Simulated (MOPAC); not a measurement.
**CH3FMoO3 (SMILES C[O][Mo](=[O])(=[O])[F]) at PM6-D3H4**

Wanted: a geometry optimisation of CH3FMoO3. 

Program for the calculation: MOPAC 23.2.5.

1 further run of the same task is left out (set aside as unsound or not needed).

## (1) The molecule

The species is CH3FMoO3 (9 atoms), meant as a singlet with charge 0. As SMILES, `C[O][Mo](=[O])(=[O])[F]`. All atoms were displaced at random from a relaxed shape. The run starts from this shape.

Bond lengths: C1–O2 1.396 Å, O2–Mo3 1.849 Å, Mo3–O4 1.681 Å, Mo3–O5 1.650 Å, Mo3–F6 1.872 Å, C1–H7 1.078 Å, C1–H8 1.094 Å, C1–H9 1.119 Å. Some angles: C1–O2–Mo3 137.1°, O2–Mo3–O4 109.3°, O2–Mo3–O5 110.4°, O2–Mo3–F6 110.6°, O4–Mo3–O5 107.8°, O4–Mo3–F6 108.5°, O5–Mo3–F6 110.1°, O2–C1–H7 108.2°, O2–C1–H8 112.5°, O2–C1–H9 107.8°.

## (2) A structure relaxation at PM6-D3H4

Contents of run.mop:

```
CHARGE=0 CYCLES=300 EF DISP GNORM=0.05 PRECISE SINGLET GRADIENTS PM6-D3H4 AUX(PRECISION=6) THREADS=1

C[O][Mo](=[O])(=[O])[F]
C 0.204631 1 -1.223261 1 0.950055 1
O 0.496047 1 0.058442 1 0.481290 1
Mo -0.071914 1 1.160399 1 -0.890703 1
O -1.168801 1 0.327721 1 -1.854120 1
O 1.202382 1 1.598692 1 -1.842213 1
F -0.918389 1 2.683135 1 -0.205710 1
H 1.092367 1 -1.827375 1 0.851136 1
H -0.636103 1 -1.681037 1 0.420769 1
H -0.071250 1 -1.137837 1 2.031588 1
```

Started as:

```
$ mopac run.mop
```

run.out:

```text
MOPAC v23.2.5
PM6-D3H4 CALCULATION RESULTS
[...]
 *  GNORM      - EXIT WHEN GRADIENT NORM DROPS BELOW 0.050
[...]
           Empirical Formula: C H3 O3 Mo F  =     9 atoms
      MOLECULAR POINT GROUP   :   C1
[...]
 CYCLE:     1 TIME:   0.016 TIME LEFT:  2.00D  GRAD.:    73.248 HEAT: -189.4735
[...]
 CYCLE:    74 TIME:   0.008 TIME LEFT:  2.00D  GRAD.:     0.068 HEAT: -195.6933
[...]
     SCF FIELD WAS ACHIEVED
[...]
                              SUM =       -195.69325 KCAL/MOL = FINAL HEAT OF FORMATION
          TOTAL ENERGY            =      -1704.83808 EV
          ELECTRONIC ENERGY       =      -4791.95024 EV
          CORE-CORE REPULSION     =       3087.11216 EV
          COSMO AREA              =        130.91 SQUARE ANGSTROMS
          COSMO VOLUME            =        118.91 CUBIC ANGSTROMS
          GRADIENT NORM           =          0.06796          =       0.02265 PER ATOM
          IONIZATION POTENTIAL    =         11.218500 EV
          HOMO LUMO ENERGIES (EV) =        -11.218 -0.738
          NO. OF FILLED LEVELS    =         19
          MOLECULAR WEIGHT        =        177.9713         POINT GROUP:  C1
[...]
                             CARTESIAN COORDINATES
   1    C        0.399858022    -1.274688631     1.139360592
   2    O        0.112778658    -0.135213831     0.368095291
   3   Mo       -0.142437435     1.143561135    -0.934890241
   4    O       -1.231198380     0.616240538    -2.115918776
   5    O        1.308365261     1.538055780    -1.708247138
   6    F       -0.835287610     2.717725188    -0.184815019
   7    H        1.460735012    -1.550537127     0.928555757
   8    H       -0.315208904    -2.070148014     0.819998856
   9    H        0.246181953    -0.970300562     2.202139266
           Empirical Formula: C H3 O3 Mo F  =     9 atoms
      MOLECULAR POINT GROUP   :   C1
[...]
              NET ATOMIC CHARGES AND DIPOLE CONTRIBUTIONS
  ATOM NO.   TYPE          CHARGE      No. of ELECS.   s-Pop       p-Pop       d-Pop
    1          C          -0.121853        4.1219     1.10461     3.01724
    2          O          -0.454602        6.4546     1.64248     4.81212
    3         Mo           1.444810        4.5552     0.17957     0.59971     3.77592
    4          O          -0.436270        6.4363     1.71542     4.72085
    5          O          -0.436506        6.4365     1.71541     4.72109
    6          F          -0.444263        7.4443     1.92993     5.51434
    7          H           0.149675        0.8503     0.85033
    8          H           0.149069        0.8509     0.85093
    9          H           0.149940        0.8501     0.85006
 DIPOLE           X         Y         Z       TOTAL
 POINT-CHG.     1.152    -4.634     3.292     5.800
 HYBRID        -0.513     1.150     0.599     1.394
 SUM            0.640    -3.484     3.891     5.262
[...]
 * JOB ENDED NORMALLY *
[...]
```

It took 0.52 s on 1 thread of Arm Neoverse N1, shared host.

Step by step:

```csv
step,energy from the first frame kept (eV),largest force (eV/Å)
0,0.0000,1.8898
3,-0.1257,0.5655
6,-0.1445,0.1871
9,-0.1627,0.3033
12,-0.1953,0.2316
15,-0.2334,0.3964
18,-0.2562,0.1752
21,-0.2641,0.1005
24,-0.2668,0.0361
27,-0.2678,0.0626
30,-0.2691,0.0493
33,-0.2694,0.0243
36,-0.2695,0.0042
39,-0.2695,0.0029
42,-0.2695,0.0015
45,-0.2695,0.0040
48,-0.2695,0.0139
51,-0.2696,0.0144
54,-0.2697,0.0052
57,-0.2697,0.0089
60,-0.2696,0.0603
63,-0.2697,0.0186
66,-0.2697,0.0053
69,-0.2695,0.0491
72,-0.2695,0.0756
73,-0.2697,0.0014
```

After the run. Bond lengths: C1–O2 1.406 Å, O2–Mo3 1.843 Å, Mo3–O4 1.691 Å, Mo3–O5 1.691 Å, Mo3–F6 1.876 Å, C1–H7 1.116 Å, C1–H8 1.116 Å, C1–H9 1.116 Å. Some angles: C1–O2–Mo3 168.1°, O2–Mo3–O4 111.5°, O2–Mo3–O5 111.5°, O2–Mo3–F6 110.5°, O4–Mo3–O5 107.8°, O4–Mo3–F6 107.6°, O5–Mo3–F6 107.7°, O2–C1–H7 106.9°, O2–C1–H8 106.9°, O2–C1–H9 105.9°.

## (3) Results

Level: PM6-D3H4.

```
               quantity            value
total energy at the end     -62.65164 Eh
          dipole moment           5.26 D
            HOMO energy        -11.22 eV
            LUMO energy         -0.74 eV
          HOMO–LUMO gap         10.48 eV
      dispersion energy     -2.40 kJ/mol
      heat of formation  -195.7 kcal/mol
```

At the final geometry: Bond lengths: C1–O2 1.406 Å, O2–Mo3 1.843 Å, Mo3–O4 1.691 Å, Mo3–O5 1.691 Å, Mo3–F6 1.876 Å, C1–H7 1.116 Å, C1–H8 1.116 Å, C1–H9 1.116 Å. Some angles: C1–O2–Mo3 168.1°, O2–Mo3–O4 111.5°, O2–Mo3–O5 111.5°, O2–Mo3–F6 110.5°, O4–Mo3–O5 107.8°, O4–Mo3–F6 107.6°, O5–Mo3–F6 107.7°, O2–C1–H7 106.9°, O2–C1–H8 106.9°, O2–C1–H9 105.9°. The optimisation took 73 steps and changed the energy by -0.270 eV.
